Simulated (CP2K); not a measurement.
# C2H8AlClN− (SMILES C[N](C)[AlH2-][Cl]): a chain of runs

Wanted: a structure relaxation (IPEA1-xTB), then a geometry optimisation, then a band of images between two shapes (IPEA1-xTB) of C2H8AlClN−. 

Program for the calculation: CP2K 2026.2.

1 further run of the same task is left out (set aside as unsound or not needed).

**1. The structure to begin with**

C2H8AlClN− has 13 atoms, charge -1, and is taken as a singlet. As SMILES, `C[N](C)[AlH2-][Cl]`. Geometry: a GFN2-xTB relaxation, a rough one for these elements and not checked as a minimum. This is one conformer, not always the lowest. The run starts from this shape.

Bond lengths: C1–N2 1.432 Å, N2–C3 1.432 Å, N2–Al4 1.858 Å, Al4–Cl5 2.104 Å, C1–H6 1.106 Å, C1–H7 1.091 Å, C1–H8 1.106 Å, C3–H9 1.106 Å, C3–H10 1.106 Å, C3–H11 1.091 Å, Al4–H12 1.595 Å, Al4–H13 1.595 Å. Some angles: C1–N2–C3 112.5°, C1–N2–Al4 123.7°, C3–N2–Al4 123.7°, N2–Al4–Cl5 112.1°, N2–C1–H6 112.4°, N2–C1–H7 108.2°, N2–C1–H8 112.1°, N2–C3–H9 112.4°, N2–C3–H10 112.2°, N2–C3–H11 108.2°.

**2. A geometry optimisation at IPEA1-xTB (run 1)**

The input, mol.inp:

```
&GLOBAL
   PROJECT mol
   RUN_TYPE GEO_OPT
   PRINT_LEVEL LOW
&END

&FORCE_EVAL
   METHOD Quickstep
   &DFT
      CHARGE -1
      &QS
         METHOD XTB
         EPS_DEFAULT 1.0E-10
         &XTB
            GFN_TYPE TBLITE
            &TBLITE
               METHOD IPEA1
            &END
            CHECK_ATOMIC_CHARGES F
         &END
      &END
      &POISSON
         PERIODIC NONE
         POISSON_SOLVER ANALYTIC
      &END
      &SCF
         SCF_GUESS ATOMIC
         EPS_SCF 1.0E-06
         MAX_SCF 150
         ADDED_MOS 2
         &DIAGONALIZATION
            ALGORITHM STANDARD
         &END
         &MIXING
            METHOD DIRECT_P_MIXING
            ALPHA 0.4
         &END
      &END
      &PRINT
         &MOMENTS
            PERIODIC F
            REFERENCE COM
            MAX_MOMENT 1
         &END
         &MULLIKEN OFF
         &END
         &HIRSHFELD OFF
         &END
      &END
   &END
   &SUBSYS
      &CELL
         ABC 13.7 14.6 14.4
         PERIODIC NONE
      &END
      &COORD
         C     -1.120540     0.596770     0.802200
         N     -0.005030     0.113130     0.046490
         C      1.053830     1.072470    -0.041180
         Al     0.108980    -1.612380    -0.632210
         Cl    -0.671320    -1.750840    -2.580950
         H     -1.580880     1.494400     0.347980
         H     -1.871060    -0.193770     0.846290
         H     -0.837520     0.866210     1.837130
         H      0.742610     1.997870    -0.560520
         H      1.429660     1.371430     0.955380
         H      1.876220     0.621900    -0.598780
         H      1.651080    -2.011050    -0.712160
         H     -0.776040    -2.566140     0.290340
      &END
      &TOPOLOGY
         &CENTER_COORDINATES
         &END
      &END
   &END
&END

&MOTION
   &GEO_OPT
      OPTIMIZER BFGS
      MAX_ITER 100
      MAX_FORCE 4.5E-04
      RMS_FORCE 3.0E-04
   &END
   &PRINT
      &TRAJECTORY
         &EACH
            GEO_OPT 1
         &END
      &END
      &FORCES ON
         &EACH
            GEO_OPT 1
         &END
      &END
      &RESTART OFF
      &END
      &RESTART_HISTORY OFF
      &END
   &END
&END
```

Started as:

```
OMP_NUM_THREADS=1 cp2k.psmp mol.inp > mol.out
```

The program printed:

```text
CP2K| version string:                                       CP2K version 2026.2
 CP2K| Input file name                                                   mol.inp

 GLOBAL| Basis set file name                                           BASIS_SET
 GLOBAL| Potential file name                                           POTENTIAL
 GLOBAL| Coordinate file name                                      __STD_INPUT__
 GLOBAL| Method name                                                        CP2K
 GLOBAL| Project name                                                        mol
 GLOBAL| Run type                                                        GEO_OPT
 GLOBAL| FFT library                                                       FFTW3
 GLOBAL| Diagonalization library                                       ScaLAPACK
 GLOBAL| Global print level                                                  LOW
 GLOBAL| Total number of message passing processes                             1
 GLOBAL| Number of threads for this process                                    1
 GLOBAL| CPU model name                                                  UNKNOWN

 GENERATE|  Preliminary Number of Bonds generated:                             0
 GENERATE|  Achieved consistency in connectivity generation.

                  #####   #####        #     #   #     #       #
                 #     # #     #      #    ##### #     #   # #####  ####
                 #     # #           #       #   ###   #       #   #    #
                 #     #  #####     #        #   #  #  #   #   #   ######
                 #   # #       #   #         #   #   # #   #   #   #
                 #    #  #     #  #          #   #  #  # # #   #    #   #
                  #### #  #####  #           #   ###   ##  #   #     ###

                                   IPEA1-xTB
                                 Version 0.0

 TOTAL NUMBERS AND MAXIMUM NUMBERS

  Total number of            - Atomic kinds:                                   5
                             - Atoms:                                         13
                             - Shell sets:                                    31
                             - Shells:                                        31
                             - Primitive Cartesian functions:                183
                             - Cartesian basis functions:                     51
                             - Spherical basis functions:                     49

  Maximum angular momentum of the orbital basis functions:                     2

 SCF PARAMETERS         Density guess:                                    ATOMIC
                        --------------------------------------------------------
                        max_scf:                                             150
                        max_scf_history:                                       0
                        max_diis:                                              4
                        --------------------------------------------------------
                        eps_scf:                                        1.00E-06
                        eps_scf_history:                                0.00E+00
                        eps_diis:                                       1.00E-01
                        eps_eigval:                                     1.00E-05
                        --------------------------------------------------------
                        level_shift [a.u.]:                             0.000000
                        added MOs                                        33    0
                        --------------------------------------------------------
                        Mixing method:                           DIRECT_P_MIXING
                        --------------------------------------------------------
                        Smear method:                                FERMI_DIRAC
                        Electronic temperature [K]:                        300.0
                        Electronic temperature [a.u.]:                  9.50E-04
                        Accuracy threshold:                             1.00E-06
                        --------------------------------------------------------
                        No outer SCF

 BFGS| Use rational function optimization for step estimation:                NO
 BFGS| Use model Hessian for initial guess:                                  YES
 BFGS| Restart Hessian:                                                       NO
 BFGS| Trust radius:                                                       0.472

 *******************************************************************************
 ***                     STARTING GEOMETRY OPTIMIZATION                      ***
 ***                                   BFGS                                  ***
 *******************************************************************************

 Extrapolation method: initial_guess

 Number of electrons:                                                         32
 Number of occupied orbitals:                                                 16
 Number of molecular orbitals:                                                49

 Number of orbital functions:                                                 49
 Number of independent orbital functions:                                     49

 SCF WAVEFUNCTION OPTIMIZATION

[... 23 lines left out ...]
  Repulsive potential energy:                                   0.19444975442037
[... 55 lines left out ...]
  Core Hamiltonian energy:                                    -19.53829588168292
[... 33 lines left out ...]
 OPT| Maximum step size is converged                                          NO
[... 53 lines left out ...]
  Total energy:                                               -19.24873136424409
[... 55 lines left out ...]
  Step     Update method      Time    Convergence         Total energy    Change
[... 35 lines left out ...]
 OPT| Total energy [hartree]                                      -19.2495983548
[... 59 lines left out ...]
  Electronic entropic energy:                                  -0.00000000000000
[... 38 lines left out ...]
 OPT| Convergence limit for RMS gradient                            0.0003000000
[... 46 lines left out ...]
 TB_DIPOLE| Moment [Debye]         -0.38952086       2.21065395       0.29059270
[... 64 lines left out ...]
  Self-consistent dispersion energy:                            0.00000000000000
[... 37 lines left out ...]
 OPT| Convergence limit for maximum gradient                        0.0004500000
[... 49 lines left out ...]
 TB_DIPOLE| Ref. Point [Bohr]      12.59040130      12.87550220      12.66242655
[... 65 lines left out ...]
  Repulsive potential energy:                                   0.19441531000049
[... 35 lines left out ...]
 OPT| Convergence limit for RMS step size                           0.0015000000
[... 49 lines left out ...]
  Total energy (extrapolated to T->0):                        -19.25006118636210
[... 64 lines left out ...]
  *** SCF run converged in     7 steps ***
[... 34 lines left out ...]
 OPT| Convergence limit for maximum step size                       0.0030000000
[... 51 lines left out ...]
  Fermi energy:                                                -0.13196364412483
[... 38 lines left out ...]
 OPT| RMS gradient is converged                                               NO
[... 47 lines left out ...]
 TB_DIPOLE| Derivative [a.u.]       0.00000000       0.00000000       0.00000000
[... 65 lines left out ...]
  Non-self consistent dispersion energy:                       -0.00477337258180
[... 37 lines left out ...]
 OPT| Maximum gradient is converged                                           NO
[... 48 lines left out ...]
 TB_DIPOLE| Moment [a.u.]          -0.17155922       0.90922283       0.08532712
[... 65 lines left out ...]
  Electrostatic energy:                                         0.10109433329897
[... 35 lines left out ...]
 OPT| RMS step size is converged                                              NO
[... 51 lines left out ...]
 TB_DIPOLE| Dipole type                                             non-periodic
[... 65 lines left out ...]
  Core Hamiltonian energy:                                    -19.54132558723173
[... 33 lines left out ...]
 OPT| Maximum step size is converged                                          NO
[... 51 lines left out ...]
  Total energy:                                               -19.25040499458875
[... 55 lines left out ...]
  Step     Update method      Time    Convergence         Total energy    Change
[... 34 lines left out ...]
 OPT| Total energy [hartree]                                      -19.2504381025
[... 60 lines left out ...]
  Electronic entropic energy:                                  -0.00000000000000
[... 38 lines left out ...]
 OPT| Convergence limit for RMS gradient                            0.0003000000
[... 47 lines left out ...]
 TB_DIPOLE| Moment [Debye]         -0.45426353       2.31525273       0.16673392
[... 64 lines left out ...]
  Self-consistent dispersion energy:                            0.00000000000000
[... 37 lines left out ...]
 OPT| Convergence limit for maximum gradient                        0.0004500000
[... 48 lines left out ...]
 TB_DIPOLE| Ref. Point [Bohr]      12.58950092      13.00101522      12.70907904
[... 64 lines left out ...]
  Repulsive potential energy:                                   0.19468739735207
[... 35 lines left out ...]
 OPT| Convergence limit for RMS step size                           0.0015000000
[... 49 lines left out ...]
  Total energy (extrapolated to T->0):                        -19.25050542600230
[... 63 lines left out ...]
  *** SCF run converged in     6 steps ***
[... 34 lines left out ...]
 OPT| Convergence limit for maximum step size                       0.0030000000
[... 49 lines left out ...]
  Fermi energy:                                                -0.12997015741325

  Total energy:                                               -19.25050582354715
  Total energy (extrapolated to T->0):                        -19.25050582354715

 TB_DIPOLE| Dipole type                                             non-periodic
 TB_DIPOLE| Ref. Point [Bohr]      12.58896381      12.99677180      12.70466512
 TB_DIPOLE| Moment [a.u.]          -0.17740382       0.91486561       0.07098191
 TB_DIPOLE| Moment [Debye]         -0.45091550       2.32535620       0.18041800
 TB_DIPOLE| Derivative [a.u.]       0.00000000       0.00000000       0.00000000

 ENERGY| Total FORCE_EVAL ( QS ) energy [hartree]            -19.250505823547154

 OPT| **************************************************************************
 OPT| Step number                                                             27
 OPT| Optimization method                                                   BFGS
 OPT| Total energy [hartree]                                      -19.2505058235
 OPT| Effective energy change [hartree]                            -0.0000001020
 OPT| Predicted energy change [hartree]                            -0.0000000768
 OPT| Scaling factor                                                0.0000000000
 OPT| Step size                                                     0.0022636633
 OPT| Trust radius                                                  0.4724315332
 OPT| Decrease in energy                                                     YES
 OPT| Used time [s]                                                        0.022
 OPT|
 OPT| Maximum step size                                             0.0022636633
 OPT| Convergence limit for maximum step size                       0.0030000000
 OPT| Maximum step size is converged                                         YES
 OPT|
 OPT| RMS step size                                                 0.0008057421
 OPT| Convergence limit for RMS step size                           0.0015000000
 OPT| RMS step size is converged                                             YES
 OPT|
 OPT| Maximum gradient                                              0.0000530336
 OPT| Convergence limit for maximum gradient                        0.0004500000
 OPT| Maximum gradient is converged                                          YES
 OPT|
 OPT| RMS gradient                                                  0.0000221625
 OPT| Convergence limit for RMS gradient                            0.0003000000
 OPT| RMS gradient is converged                                              YES
 OPT| **************************************************************************
 OPT| Estimated peak process memory after this step [MiB]                    145

 *******************************************************************************
 ***                    GEOMETRY OPTIMIZATION COMPLETED                      ***
 *******************************************************************************

 write_final_structure: Optimization converged, writing XYZ file gladly:
  mol-FINAL-1_27.xyz

 write_final_structure: Optimization converged, writing CIF file gladly:
  mol-FINAL-1_27.cif

 write_final_structure: Done!

                    Reevaluating energy at the minimum

 Extrapolation method: ASPC

 Number of electrons:                                                         32
 Number of occupied orbitals:                                                 16
 Number of molecular orbitals:                                                49

 Number of orbital functions:                                                 49
 Number of independent orbital functions:                                     49

 SCF WAVEFUNCTION OPTIMIZATION

  Step     Update method      Time    Convergence         Total energy    Change
  ------------------------------------------------------------------------------
     1 TBLite/Diag 0.40E+00    0.0     0.00000016       -19.2505058235 -1.93E+01

  *** SCF run converged in     1 steps ***

  Core Hamiltonian energy:                                    -19.54115531664947
  Repulsive potential energy:                                   0.19441411642296
  Electrostatic energy:                                         0.10103459590349
  Self-consistent dispersion energy:                            0.00000000000000
  Non-self consistent dispersion energy:                       -0.00479921922410
  Correction for halogen bonding:                               0.00000000000000
  Electronic entropic energy:                                  -0.00000000000000
  Fermi energy:                                                -0.12997013898897

  Total energy:                                               -19.25050582354711
  Total energy (extrapolated to T->0):                        -19.25050582354711

 TB_DIPOLE| Dipole type                                             non-periodic
 TB_DIPOLE| Ref. Point [Bohr]      12.58896381      12.99677180      12.70466512
 TB_DIPOLE| Moment [a.u.]          -0.17740410       0.91486554       0.07098248
 TB_DIPOLE| Moment [Debye]         -0.45091620       2.32535603       0.18041945
 TB_DIPOLE| Derivative [a.u.]       0.00000000       0.00000000       0.00000000

 ENERGY| Total FORCE_EVAL ( QS ) energy [hartree]            -19.250505823547108

 MEMORY| Estimated peak process memory [MiB]                                 145

 -------------------------------------------------------------------------------
 -                                                                             -
 -                                T I M I N G                                  -
 -                                                                             -
 -------------------------------------------------------------------------------
 SUBROUTINE                       CALLS  ASD         SELF TIME        TOTAL TIME
                                MAXIMUM       AVERAGE  MAXIMUM  AVERAGE  MAXIMUM
 CP2K                                 1  1.0    0.002    0.002    0.702    0.702
 cp_geo_opt                           1  2.0    0.000    0.000    0.695    0.695
 geoopt_bfgs                          1  3.0    0.004    0.004    0.695    0.695
 cp_eval_at                          29  4.0    0.003    0.003    0.673    0.673
 qs_forces                           28  5.0    0.002    0.002    0.663    0.663
 qs_energies                         29  6.0    0.001    0.001    0.479    0.479
 scf_env_do_scf                      29  7.0    0.001    0.001    0.316    0.316
 scf_env_do_scf_inner_loop          220  8.0    0.013    0.013    0.314    0.314
 qs_scf_new_mos                     220  9.0    0.001    0.001    0.258    0.258
 cp_dbcsr_plus_fm_fm_t              277 10.8    0.002    0.002    0.146    0.146
 dbcsr_multiply_generic             407 12.0    0.008    0.008    0.141    0.141
 build_tblite_matrices               57  7.0    0.086    0.086    0.140    0.140
 calculate_dm_sparse                249 10.0    0.001    0.001    0.133    0.133
 rebuild_ks_matrix                  248  9.7    0.000    0.000    0.103    0.103
 build_tblite_ks_matrix             248 10.7    0.101    0.101    0.103    0.103
 -------------------------------------------------------------------------------

 -------------------------------------------------------------------------------
```

Wall time 0.88 s (1 thread of Arm Neoverse V2, shared host).

Steps, from the record of the run:

```
step  energy from the first frame kept (eV)  largest force (eV/Å)
   1                                 0.0000                0.8241
   3                                -0.0423                0.1053
   5                                -0.0494                0.0625
   7                                -0.0527                0.0621
   9                                -0.0549                0.0490
  11                                -0.0580                0.0845
  13                                -0.0602                0.0561
  15                                -0.0621                0.0603
  17                                -0.0636                0.0551
  19                                -0.0652                0.0588
  21                                -0.0664                0.0339
  23                                -0.0669                0.0248
  25                                -0.0670                0.0090
  27                                -0.0670                0.0032
  28                                -0.0670                0.0032
```

After the run. Bond lengths: C1–N2 1.465 Å, N2–C3 1.465 Å, N2–Al4 1.902 Å, Al4–Cl5 2.165 Å, C1–H6 1.099 Å, C1–H7 1.093 Å, C1–H8 1.097 Å, C3–H9 1.099 Å, C3–H10 1.097 Å, C3–H11 1.093 Å, Al4–H12 1.509 Å, Al4–H13 1.509 Å. Some angles: C1–N2–C3 108.9°, C1–N2–Al4 124.2°, C3–N2–Al4 124.5°, N2–Al4–Cl5 106.0°, N2–C1–H6 112.1°, N2–C1–H7 109.8°, N2–C1–H8 111.7°, N2–C3–H9 112.1°, N2–C3–H10 111.6°, N2–C3–H11 109.8°.

(Continued in part 2 of 2.)
